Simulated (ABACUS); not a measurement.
## RaF2 in ABACUS: convergence with scf thr

Input of the first run (scf thr 0.01); the others differ in this setting and in those tied to it:

INPUT

```
INPUT_PARAMETERS
suffix              RaF2
calculation         scf
basis_type          lcao
pseudo_dir          ./
orbital_dir         ./
symmetry            1
dft_functional      pbe
ecutwfc             100
pseudo_rcut         7
nspin               1
nbands              21
ks_solver           scalapack_gvx
smearing_method     mp
smearing_sigma      0.00734986
scf_thr             0.01
scf_nmax            100
mixing_type         broyden
mixing_beta         0.7
cal_force           1
cal_stress          1
out_mul             1
```

STRU

```
ATOMIC_SPECIES
Ra 226.0254 Ra.upf
F 18.9984 F.upf

NUMERICAL_ORBITAL
Ra_confined-atom_9au_4s3p3d1f.orb
F_confined-atom_6au_3s3p2d1f.orb

LATTICE_CONSTANT
1.8897261246

LATTICE_VECTORS
0.0000000000 3.1840000000 3.1840000000
3.1840000000 0.0000000000 3.1840000000
3.1840000000 3.1840000000 0.0000000000

ATOMIC_POSITIONS
Direct

Ra
0.0
1
-0.0105300000 -0.0070970000 0.0220790000 1 1 1

F
0.0
2
0.7473260000 0.7511990000 0.7373940000 1 1 1
0.2587530000 0.2528970000 0.2526920000 1 1 1
```

The input KPT:

```
K_POINTS
0
Gamma
5 5 5 0 0 0
```

Potentials or basis: PseudoDojo NC SR 0.4.1 PBE standard, unnamed-code NC actinides, TZDP LCAO (the cutoffs set its grid).

Run with:

```sh
$ OMP_NUM_THREADS=1 mpirun -np 4 abacus > log
```

The cell isn't the ideal one: atoms moved at random.

Hardware: 4 MPI ranks on Intel(R) Xeon(R) Platinum 8259CL CPU @ 2.50GHz (Skylake/Cascade Lake) (shared host).

```csv
scf thr,"energy less the tightest run, at zero smearing (meV/atom)",pressure (GPa),largest force (eV/Å),gap on the mesh (eV),SCF cycles,CPU time (s)
0.01,3.72,2.65,0.338,5.895,4,71
0.001,0.02,2.44,0.398,6.038,5,78
0.0001,0.00,2.48,0.420,6.055,7,110
1e-05,0.00,2.47,0.421,6.058,9,140
1e-06,0.00,2.47,0.420,6.058,10,140
1e-07,0.00,2.47,0.420,6.058,12,180
1e-08,0.00,2.47,0.420,6.058,12,180
1e-10,0.00,2.47,0.420,6.058,15,210
```

Against the tightest run, the energy stays within 1 meV/atom from 0.001 on; the pressure stays within 0.1 GPa from 0.001 on; the largest force stays within 0.005 eV/Å from 0.0001 on; the gap on the mesh stays within 0.01 eV from 0.0001 on. The tightest run that finished is the yardstick and may itself not be fully converged.

Caveat, for the tightest run too: the atomic orbitals were generated for these runs and aren't a published set; spin-orbit coupling is left out, which moves the levels of the heavy elements; an odd mesh through Γ misses points on the zone boundary, where band edges often lie; the basis of atomic orbitals isn't converged, which shifts pressures, moduli and gaps.
